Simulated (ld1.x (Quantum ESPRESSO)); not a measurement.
# Ag: generating and testing an ultrasoft potential, part 2 of 2

Aim: build the potential from the settings below, then test how well it stands in for the atom: other configurations, scattering, ghost states and the plane-wave cutoff that it needs.

ld1.x (Quantum ESPRESSO) 7.5; PBE, scalar-relativistic. Earlier steps stand in the parts before.

## 3. Testing the new file in other configurations

File Ag.test.in:

```
 &input
   title='Ag', zed=47., rel=1, dft='PBE', iswitch=2,
   config='[Kr] 4d10 5s0.5 5p0'
 /
 &test
   file_pseudo='Ag.UPF', nconf=8,
   configts(1)='4d10 5s0.5 5p0',
   configts(2)='4d10 5s1 5p0',
   configts(3)='4d10 5s0 5p0',
   configts(4)='4d9 5s0 5p0',
   configts(5)='4d9 5s2 5p0',
   configts(6)='4d10 5s0 5p1',
   configts(7)='4d9 5s1 5p1',
   configts(8)='4d7 5s0 5p0'
 /
```

The run is started by

```
$ ld1.x < Ag.test.in > Ag.test.out
```

Ag.test.out, the pseudopotential blocks, each with the warnings that came before it:

```text
     ---------------------- Testing the pseudopotential ----------------------

     Ag
     scalar relativistic calculation

     atomic number is 47.00   valence charge is 11.00
     dft =PBE   lsd =0 sic =0 latt =0  beta=0.20 tr2=1.0E-14
     mesh =1237 r(mesh) =  99.46963 xmin = -7.00 dx = 0.01250

     n l     nl             e AE (Ry)        e PS (Ry)    De AE-PS (Ry)
     3 2     4D   1(10.00)       -0.83550       -0.83551        0.00001
     1 0     5S   1( 0.50)       -0.56705       -0.56705        0.00000
     2 1     5P   1( 0.00)       -0.24582       -0.24582        0.00000

     eps = 1.2E-16  iter =  4

     Etot =  -10631.853820 Ry,   -5315.926910 Ha, -144653.740400 eV
     Etotps =  -102.042327 Ry,     -51.021164 Ha,   -1388.356591 eV

     Ekin =      67.743206 Ry,      33.871603 Ha,     921.693274 eV
     Encl =    -216.808705 Ry,    -108.404353 Ha,   -2949.832711 eV
     Ehrt =      69.392427 Ry,      34.696213 Ha,     944.132061 eV
     Ecxc =     -43.038048 Ry,     -21.519024 Ha,    -585.562469 eV
     (Ecc =     -25.735679 Ry,     -12.867840 Ha,    -350.151754 eV)
     Epseu=      20.668793 Ry,      10.334396 Ha,     281.213254 eV

     ---------------------- End of pseudopotential test ----------------------

     ---------------------- Testing the pseudopotential ----------------------

     Ag
     scalar relativistic calculation

     atomic number is 47.00   valence charge is 11.00
     dft =PBE   lsd =0 sic =0 latt =0  beta=0.20 tr2=1.0E-14
     mesh =1237 r(mesh) =  99.46963 xmin = -7.00 dx = 0.01250

     n l     nl             e AE (Ry)        e PS (Ry)    De AE-PS (Ry)
     3 2     4D   1(10.00)       -0.54707       -0.54732        0.00025
     1 0     5S   1( 1.00)       -0.32373       -0.32365       -0.00009
     2 1     5P   1( 0.00)       -0.05415       -0.05412       -0.00003

     eps = 3.7E-17  iter = 10

     Etot =  -10632.075544 Ry,   -5316.037772 Ha, -144656.757108 eV
     Etotps =  -102.264073 Ry,     -51.132037 Ha,   -1391.373600 eV
     dEtot_ae =      -0.221724 Ry
     dEtot_ps =      -0.221746 Ry,   Delta E=       0.000022 Ry

     Ekin =      67.323754 Ry,      33.661877 Ha,     915.986333 eV
     Encl =    -219.908855 Ry,    -109.954428 Ha,   -2992.012402 eV
     Ehrt =      72.513073 Ry,      36.256537 Ha,     986.590620 eV
     Ecxc =     -43.197413 Ry,     -21.598707 Ha,    -587.730750 eV
     (Ecc =     -25.735679 Ry,     -12.867840 Ha,    -350.151754 eV)
     Epseu=      21.005369 Ry,      10.502684 Ha,     285.792599 eV

     ---------------------- End of pseudopotential test ----------------------

     ---------------------- Testing the pseudopotential ----------------------

     Ag
     scalar relativistic calculation

     atomic number is 47.00   valence charge is 11.00
     dft =PBE   lsd =0 sic =0 latt =0  beta=0.20 tr2=1.0E-14
     mesh =1237 r(mesh) =  99.46963 xmin = -7.00 dx = 0.01250

     n l     nl             e AE (Ry)        e PS (Ry)    De AE-PS (Ry)
     3 2     4D   1(10.00)       -1.14941       -1.14929       -0.00012
     1 0     5S   1( 0.00)       -0.82952       -0.82967        0.00015
     2 1     5P   1( 0.00)       -0.46274       -0.46283        0.00009

     eps = 9.0E-15  iter = 10

     Etot =  -10631.505396 Ry,   -5315.752698 Ha, -144648.999851 eV
     Etotps =  -101.693809 Ry,     -50.846904 Ha,   -1383.614753 eV
     dEtot_ae =       0.348424 Ry
     dEtot_ps =       0.348519 Ry,   Delta E=      -0.000095 Ry

     Ekin =      68.232628 Ry,      34.116314 Ha,     928.352193 eV
     Encl =    -213.393346 Ry,    -106.696673 Ha,   -2903.364374 eV
     Ehrt =      66.130773 Ry,      33.065386 Ha,     899.754997 eV
     Ecxc =     -42.865573 Ry,     -21.432787 Ha,    -583.215835 eV
     (Ecc =     -25.735679 Ry,     -12.867840 Ha,    -350.151754 eV)
     Epseu=      20.201710 Ry,      10.100855 Ha,     274.858266 eV

     ---------------------- End of pseudopotential test ----------------------

     ---------------------- Testing the pseudopotential ----------------------

     Ag
     scalar relativistic calculation

     atomic number is 47.00   valence charge is 11.00
     dft =PBE   lsd =0 sic =0 latt =0  beta=0.20 tr2=1.0E-14
     mesh =1237 r(mesh) =  99.46963 xmin = -7.00 dx = 0.01250

     n l     nl             e AE (Ry)        e PS (Ry)    De AE-PS (Ry)
     3 2     4D   1( 9.00)       -2.12347       -2.13533        0.01186  !
     1 0     5S   1( 0.00)       -1.52825       -1.53041        0.00216
     2 1     5P   1( 0.00)       -1.05448       -1.05573        0.00125

     eps = 5.5E-16  iter =  7

     Etot =  -10629.880051 Ry,   -5314.940025 Ha, -144626.885902 eV
     Etotps =  -100.063522 Ry,     -50.031761 Ha,   -1361.433575 eV
     dEtot_ae =       1.973769 Ry
     dEtot_ps =       1.978805 Ry,   Delta E=      -0.005036 Ry

     Ekin =      66.078953 Ry,      33.039476 Ha,     899.049956 eV
     Encl =    -200.516967 Ry,    -100.258483 Ha,   -2728.172317 eV
     Ehrt =      56.557738 Ry,      28.278869 Ha,     769.507231 eV
     Ecxc =     -41.841148 Ry,     -20.920574 Ha,    -569.277824 eV
     (Ecc =     -25.735679 Ry,     -12.867840 Ha,    -350.151754 eV)
     Epseu=      19.657902 Ry,       9.828951 Ha,     267.459379 eV

     ---------------------- End of pseudopotential test ----------------------

     ---------------------- Testing the pseudopotential ----------------------

     Ag
     scalar relativistic calculation

     atomic number is 47.00   valence charge is 11.00
     dft =PBE   lsd =0 sic =0 latt =0  beta=0.20 tr2=1.0E-14
     mesh =1237 r(mesh) =  99.46963 xmin = -7.00 dx = 0.01250

     n l     nl             e AE (Ry)        e PS (Ry)    De AE-PS (Ry)
     3 2     4D   1( 9.00)       -0.78718       -0.79415        0.00698  !
     1 0     5S   1( 2.00)       -0.40805       -0.40781       -0.00024
     2 1     5P   1( 0.00)       -0.09034       -0.09009       -0.00024

     eps = 7.4E-15  iter =  9

     Etot =  -10631.775891 Ry,   -5315.887945 Ha, -144652.680124 eV
     Etotps =  -101.960992 Ry,     -50.980496 Ha,   -1387.249972 eV
     dEtot_ae =       0.077929 Ry
     dEtot_ps =       0.081335 Ry,   Delta E=      -0.003406 Ry

     Ekin =      64.534170 Ry,      32.267085 Ha,     878.032112 eV
     Encl =    -215.587988 Ry,    -107.793994 Ha,   -2933.224012 eV
     Ehrt =      69.978598 Ry,      34.989299 Ha,     952.107329 eV
     Ecxc =     -42.698812 Ry,     -21.349406 Ha,    -580.946933 eV
     (Ecc =     -25.735679 Ry,     -12.867840 Ha,    -350.151754 eV)
     Epseu=      21.813040 Ry,      10.906520 Ha,     296.781533 eV

     ---------------------- End of pseudopotential test ----------------------

     ---------------------- Testing the pseudopotential ----------------------

     Ag
     scalar relativistic calculation

     atomic number is 47.00   valence charge is 11.00
     dft =PBE   lsd =0 sic =0 latt =0  beta=0.20 tr2=1.0E-14
     mesh =1237 r(mesh) =  99.46963 xmin = -7.00 dx = 0.01250

     n l     nl             e AE (Ry)        e PS (Ry)    De AE-PS (Ry)
     3 2     4D   1(10.00)       -0.69327       -0.69338        0.00011
     1 0     5S   1( 0.00)       -0.42303       -0.42304        0.00002
     2 1     5P   1( 1.00)       -0.12424       -0.12424       -0.00000

     eps = 5.5E-16  iter =  9

     Etot =  -10631.791410 Ry,   -5315.895705 Ha, -144652.891267 eV
     Etotps =  -101.979905 Ry,     -50.989952 Ha,   -1387.507289 eV
     dEtot_ae =       0.062410 Ry
     dEtot_ps =       0.062423 Ry,   Delta E=      -0.000012 Ry

     Ekin =      68.059130 Ry,      34.029565 Ha,     925.991643 eV
     Encl =    -218.378228 Ry,    -109.189114 Ha,   -2971.187161 eV
     Ehrt =      70.916981 Ry,      35.458491 Ha,     964.874681 eV
     Ecxc =     -43.075552 Ry,     -21.537776 Ha,    -586.072744 eV
     (Ecc =     -25.735679 Ry,     -12.867840 Ha,    -350.151754 eV)
     Epseu=      20.497764 Ry,      10.248882 Ha,     278.886292 eV

     ---------------------- End of pseudopotential test ----------------------

     ---------------------- Testing the pseudopotential ----------------------

     Ag
     scalar relativistic calculation

     atomic number is 47.00   valence charge is 11.00
     dft =PBE   lsd =0 sic =0 latt =0  beta=0.20 tr2=1.0E-14
     mesh =1237 r(mesh) =  99.46963 xmin = -7.00 dx = 0.01250

     n l     nl             e AE (Ry)        e PS (Ry)    De AE-PS (Ry)
     3 2     4D   1( 9.00)       -0.92072       -0.92838        0.00766  !
     1 0     5S   1( 1.00)       -0.49606       -0.49610        0.00004
     2 1     5P   1( 1.00)       -0.15316       -0.15307       -0.00009

     eps = 2.1E-15  iter = 10

     Etot =  -10631.445495 Ry,   -5315.722747 Ha, -144648.184856 eV
     Etotps =  -101.630475 Ry,     -50.815238 Ha,   -1382.753059 eV
     dEtot_ae =       0.408325 Ry
     dEtot_ps =       0.411852 Ry,   Delta E=      -0.003527 Ry

     Ekin =      65.178533 Ry,      32.589266 Ha,     886.799113 eV
     Encl =    -214.088428 Ry,    -107.044214 Ha,   -2912.821453 eV
     Ehrt =      68.557543 Ry,      34.278772 Ha,     932.772894 eV
     Ecxc =     -42.565376 Ry,     -21.282688 Ha,    -579.131445 eV
     (Ecc =     -25.735679 Ry,     -12.867840 Ha,    -350.151754 eV)
     Epseu=      21.287253 Ry,      10.643627 Ha,     289.627832 eV

     ---------------------- End of pseudopotential test ----------------------

     Warning: n=2, l=1 expected 0 nodes, found 1
     ---------------------- Testing the pseudopotential ----------------------

     Ag
     scalar relativistic calculation

     atomic number is 47.00   valence charge is 11.00
     dft =PBE   lsd =0 sic =0 latt =0  beta=0.20 tr2=1.0E-14
     mesh =1237 r(mesh) =  99.46963 xmin = -7.00 dx = 0.01250

     n l     nl             e AE (Ry)        e PS (Ry)    De AE-PS (Ry)
     3 2     4D   1( 7.00)       -4.40306       -4.48527        0.08221  !
     1 0     5S   1( 0.00)       -3.16250       -3.19490        0.03240  !
     2 1     5P   1( 0.00)       -2.50954       -2.50954        0.00000

     eps = 6.9E-16  iter = 11

     Etot =  -10623.418864 Ry,   -5311.709432 Ha, -144538.976976 eV
     Etotps =   -93.518640 Ry,     -46.759320 Ha,   -1272.385915 eV
     dEtot_ae =       8.434956 Ry
     dEtot_ps =       8.523687 Ry,   Delta E=      -0.088731 Ry

     Ekin =      58.610640 Ry,      29.305320 Ha,     797.438383 eV
     Encl =    -167.873486 Ry,     -83.936743 Ha,   -2284.035135 eV
     Ehrt =      37.378310 Ry,      18.689155 Ha,     508.557815 eV
     Ecxc =     -39.159280 Ry,     -19.579640 Ha,    -532.789147 eV
     (Ecc =     -25.735679 Ry,     -12.867840 Ha,    -350.151754 eV)
     Epseu=      17.525176 Ry,       8.762588 Ha,     238.442168 eV

     ---------------------- End of pseudopotential test ----------------------
```

The tests as a table, with energies relative to 4d10 5s0.5 5p0. A star marks tests that logged a warning. The frozen-core shift comes from a second all-electron run, not shown, with the core orbitals held at their reference shape; it is that run's ΔE less the relaxed one.

| valence configuration | charge | ΔE all-electron (eV) | error AE − PS (meV) | frozen-core shift (meV) |
| --- | --- | --- | --- | --- |
| 4d10 5s1 5p0 | 0 | -3.017 | +0.3 | -0.4 |
| 4d10 5s0 5p0 | +1 | 4.741 | -1.3 | +1.4 |
| 4d9 5s0 5p0 | +2 | 26.854 | -69 | +57 |
| 4d9 5s2 5p0 | 0 | 1.060 | -46 | +46 |
| 4d10 5s0 5p1 | 0 | 0.849 | -0.2 | +0.1 |
| 4d9 5s1 5p1 | 0 | 5.556 | -48 | +47 |
| 4d7 5s0 5p0 * | +4 | 114.763 | -1207 | +1040 |

## 4. Does it scatter like the atom?

Taken from the files of the generation run. The phase is arctan(r·u′/u) with u = r·R, unwrapped, with energies in Ry. A pole is an energy at which the radial function vanishes at the test radius. The pseudo phase is shifted by a multiple of π to meet the all-electron one at the reference energy. Levels narrower than the energy grid can be missing from the poles. Left out: s, where the overlap operator is not positive , so their phases aren't trusted. The last column is the largest difference on the grid between −1 and +1 Ry.

| channel | radius (bohr) | reference (Ry) | poles AE | poles PS | window around the reference with phases within 0.05 rad (Ry) | largest difference near zero (rad) |
| --- | --- | --- | --- | --- | --- | --- |
| p | 3.30 | -0.25 | 1.03 | 1.03 | below 2.8 | 0.000 |
| d | 3.30 | -0.84 | -0.78, 2.65 | -0.78, 2.65 | the whole range | 0.000 |

Phases (rad) along the scan:

```tsv
E (Ry)	d AE	d PS	p AE	p PS
-3.00	1.393	1.393	1.379	1.378
-2.52	1.376	1.376	1.357	1.356
-2.04	1.351	1.351	1.325	1.325
-1.56	1.311	1.311	1.274	1.274
-1.08	1.180	1.180	1.176	1.176
-0.60	-1.770	-1.770	0.896	0.896
-0.12	-1.933	-1.933	-0.458	-0.458
0.36	-2.192	-2.191	-1.328	-1.328
0.84	-3.177	-3.177	-1.526	-1.526
1.32	-4.265	-4.265	-1.624	-1.624
1.80	-4.543	-4.543	-1.704	-1.705
2.28	-4.656	-4.656	-1.806	-1.812
2.76	-4.726	-4.726	-2.019	-2.063
3.24	-4.785	-4.785	-2.899	-3.337
3.72	-4.850	-4.850	-4.181	-4.358
4.20	-4.953	-4.953	-4.472	-4.565
4.68	-5.215	-5.215	-4.579	-4.657
```

## 5. Plane-wave convergence, by spherical Bessel functions

This step uses the generator's waves and projectors in a separate script. Basis: spherical Bessel functions vanishing at 20 bohr, q² up to the cutoff; potential fixed at the reference.

No cutoffs are read. The overlap operator is not positive in s (lowest eigenvalue -0.190), so the test is not defined there. Ghost test: ghost state, bound below the all-electron valence or empty levels of the same l: p at -610.9 eV (s not tested).

## 6. Summary of results

What follows sums up all 2 parts.

```
                                                quantity                                                    value
                                                 cutoffs                                           not determined
                                            bound ghosts                                          p at -610.89 eV
                            largest test error (AE − PS)  -1207 meV, for 4d7 5s0 5p0 (this test logged a warning)
largest phase difference near zero energy, channels read                                                0.000 rad
         lowest eigenvalue of the overlap (Bessel basis)                                               -0.190 (s)
               density cutoff estimated by the generator                                                   304 Ry
```

In words: It has a bound ghost (p), a state that the atom doesn't have, and that rules the file out. The overlap operator is not positive definite in s, so a plane-wave run would break down once the basis is large enough. The worst unpolarised test, 4d7 5s0 5p0, is off by 1207 meV on 114.8 eV; by total energies transferability rates as poor. That test lies far up in energy; among those under 40 eV, nearer to bonding, the largest error is 69 meV. Freezing the core accounts for most of it. No cutoffs are read. Near zero energy the phases of the channels with partial waves that could be evaluated agree within 0.001 rad.

The calculation behind this took 2.6 s of wall time on one thread of Arm Neoverse V1. The machine was shared, so the time is rough.
